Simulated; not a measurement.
**Sc2Au: one candidate of a structure search**

Where does this trial cell of Sc2Au go when cell and atoms are let free?

Program: an electronic-structure code. Level of theory: DFT PBE, scalar-relativistic, plane waves, PAW. These are calculated values, not measurements.

1 further run of the same task is left out (it didn't finish).

### Step 1. The structure to begin with

The structure is trigonal, space group P-3m1 (No. 164). The conventional cell has a = 3.199 Å, b = 3.199 Å, c = 7.547 Å, α = 90.00°, β = 90.00°, γ = 120.00°. Sc (site symmetry 3m) is surrounded by 3 Au at 3.04 Å and 9 Sc at 3.20 to 3.29 Å. Au (site symmetry -3m) is surrounded by 6 Sc at 3.04 Å and 6 Au at 3.20 Å.

Structure file:

```cif
data_structure
_symmetry_space_group_name_H-M 'P-3m1'
_symmetry_Int_Tables_number 164
_cell_length_a 3.1992
_cell_length_b 3.1992
_cell_length_c 7.5473
_cell_angle_alpha 90.000
_cell_angle_beta 90.000
_cell_angle_gamma 120.000
_cell_volume 66.90
loop_
_atom_site_label
_atom_site_type_symbol
_atom_site_symmetry_multiplicity
_atom_site_Wyckoff_symbol
_atom_site_fract_x
_atom_site_fract_y
_atom_site_fract_z
_atom_site_occupancy
Sc1 Sc 2 d 0.66667 0.33333 0.68045 1
Au1 Au 1 a 0.00000 0.00000 0.00000 1
```

A structure generator made this guess: close-packed layers stacked ABC|A (P-3m1, No. 164). The dimensions are guesses.

### Step 2. Probe: one point on a coarse mesh

File input.yaml:

```yaml
crystal:
  lattice:
    - [3.19917742, 0.0, 0.0]
    - [-1.59958871, 2.77056892, 0.0]
    - [0.0, 0.0, 7.54734323]
  atoms:
    - { symbol: Sc, position: [0.66666667, 0.33333333, 0.68044502] }
    - { symbol: Sc, position: [0.33333333, 0.66666667, 0.31955498] }
    - { symbol: Au, position: [0.0, 0.0, 0.0] }
basis:
  ecutwfc: 420
kpoints:
  mp_grid: { grid: [6, 6, 2] }
hamiltonian:
  xc: pbe
scf:
  occupations: { method: gaussian, width: 0.1 }
  lower_state_search: "off"
output:
  forces: true
  stress: true
  eigenvalues: true
```

Started as:

```bash
dft run input.yaml --threads 1 --pin off --max-ram 2048MiB --backend cpu --events-out ev --progress --plain --runs-dir out
```

Log, cut to the lines that bear on the results:

```text
Warning: RAYON_NUM_THREADS=1 ignored (pool sized by the plan → 1); use --threads N
[...]
Pseudopotentials: kind: paw
Pseudopotential: Sc, paw, valence charge 11, recommended cutoff 420 eV (normal), Sc.paw
Pseudopotential: Au, paw, valence charge 19, recommended cutoff 420 eV (normal), Au.paw
Functional definition: PBE
[...]
Crystal: 3 atoms, lattice volume = 66.896 Å³
Basis set: ecut = 420 eV, 1321 PW (Γ), exchange–correlation on 48×48×108 points (8 copies of the dense FFT grid, shifted against one another)
Bands: 25, of which v1, the nominal top of the filled ones, is band 21 counted from 1 (20 counted from 0)
Symmetry: 12 space group operations
Space group: P-3m1 (ITA 164), of the structure as read, at distance tolerance 4.1e-5 Å
[...]
SCF iter   6: F=-17421.634843 eV  HF=-17421.634843 eV  |F-HF|=1.59e-9  |Δ(HF+E_count)|=   2.08e-7  Δρ=7.57e-6  dr2=3.28e-8  ethr=2.44e-10  ⟨swp⟩=4.9  Hψ=1242  notcnv=0
[...]
SCF converged after 6 iterations
Free energy (F): -17421.634843 eV
[...]
E sigma→0 (E₀):  -17421.614997 eV
Entropy (-TS):   -0.039692 eV (-13.231 meV/atom)
Fermi energy:    12.063465 eV
[...]
--- Forces (eV/Å), atoms counted from 1 ---
  atom   1  Sc     0.00000000     0.00000000     0.32101532
  atom   2  Sc    -0.00000000    -0.00000000    -0.32101532
  atom   3  Au     0.00000000     0.00000000     0.00000000
[...]
--- Stress (GPa, compression-positive) ---
        1.184581      -0.000000      -0.000000
       -0.000000       1.184581       0.000000
       -0.000000       0.000000      -7.542840
  P = ⅓ Tr σ = -1.7246 GPa (-17.246 kbar)
--- Band table (eV; the first three rows and the last of 14) ---
[... band rows left out ...]
[...]
```

Run time: 1.4 s. Hardware: 1 thread of Arm Neoverse V1, shared host; peak memory 0.32 GiB.

From the probe: pressure -1.7 GPa, largest force 0.32 eV/Å, gap on this mesh none (metal). The relaxation goes to the converged mesh at once.

### Step 3. Spin check on a coarse mesh

input.yaml, as its differences from that of step 2:

```diff
@@ -6,4 +6,4 @@
   atoms:
-    - { symbol: Sc, position: [0.66666667, 0.33333333, 0.68044502] }
-    - { symbol: Sc, position: [0.33333333, 0.66666667, 0.31955498] }
+    - { symbol: Sc, position: [0.66666667, 0.33333333, 0.68044502], spin: 1.0 }
+    - { symbol: Sc, position: [0.33333333, 0.66666667, 0.31955498], spin: 1.0 }
     - { symbol: Au, position: [0.0, 0.0, 0.0] }
@@ -22 +22,4 @@
   eigenvalues: true
+  populations: true
+magnetization:
+  spin_polarized: true
```

Started as:

```bash
dft run input.yaml --threads 1 --pin off --max-ram 2048MiB --backend cpu --events-out ev --progress --plain --runs-dir out
```

Log, cut to the lines that bear on the results:

```text
[...]
SCF converged after 20 iterations
Magnetization: 1.0074 μB (21.0037 up, 19.9963 down)
Absolute magnetization: 1.0134 μB (∫|ρ↑−ρ↓|, with the PAW one-centre terms)
Spin contamination: 0.0336 ħ² per cell (⟨S²⟩ above its minimum at these occupations)
Per-site moments (μB) at R_I (Å): [(0.2845581995448699, 1.2530983570645908), (0.2845581995448697, 1.2530983570645908), (0.036934508262492456, 1.2530983570645908)]
[...]
        1.493372      -0.000000      -0.000000
       -0.000000       1.493372       0.000000
       -0.000000       0.000000      -7.676190
  P = ⅓ Tr σ = -1.5631 GPa (-15.631 kbar)
--- Band table (eV; the first three rows and the last of 28) ---
[... band rows left out ...]
[...]
--- Löwdin populations: 3 sites ---
  site symbol       q [e]    m [muB]
     0     Sc     10.8316     0.4202
     1     Sc     10.8316     0.4202
     2     Au     18.9049     0.0370
  spilling = 0.010537 (of n_electrons = 41.000000)
```

It took 7.3 s on 1 thread of Arm Neoverse V1, shared host; peak memory 0.34 GiB.

Per atom:

| atom | moment in the atom's sphere (μB) | Löwdin electrons |
| --- | --- | --- |
| Sc1 | 0.28 | 10.83 |
| Sc2 | 0.28 | 10.83 |
| Au3 | 0.04 | 18.90 |

The Löwdin counts miss 0.43 of the 41 electrons, which the atomic orbitals do not span, so they are no charges.

The same cell is solved with trial moments on Sc. The largest site moment that stays is 0.28 μB and the cell's total 1.01 μB. The workflow keeps spin only above 0.25 μB on a site, so spin is kept from here on.

(Continued in part 2 of 3.)
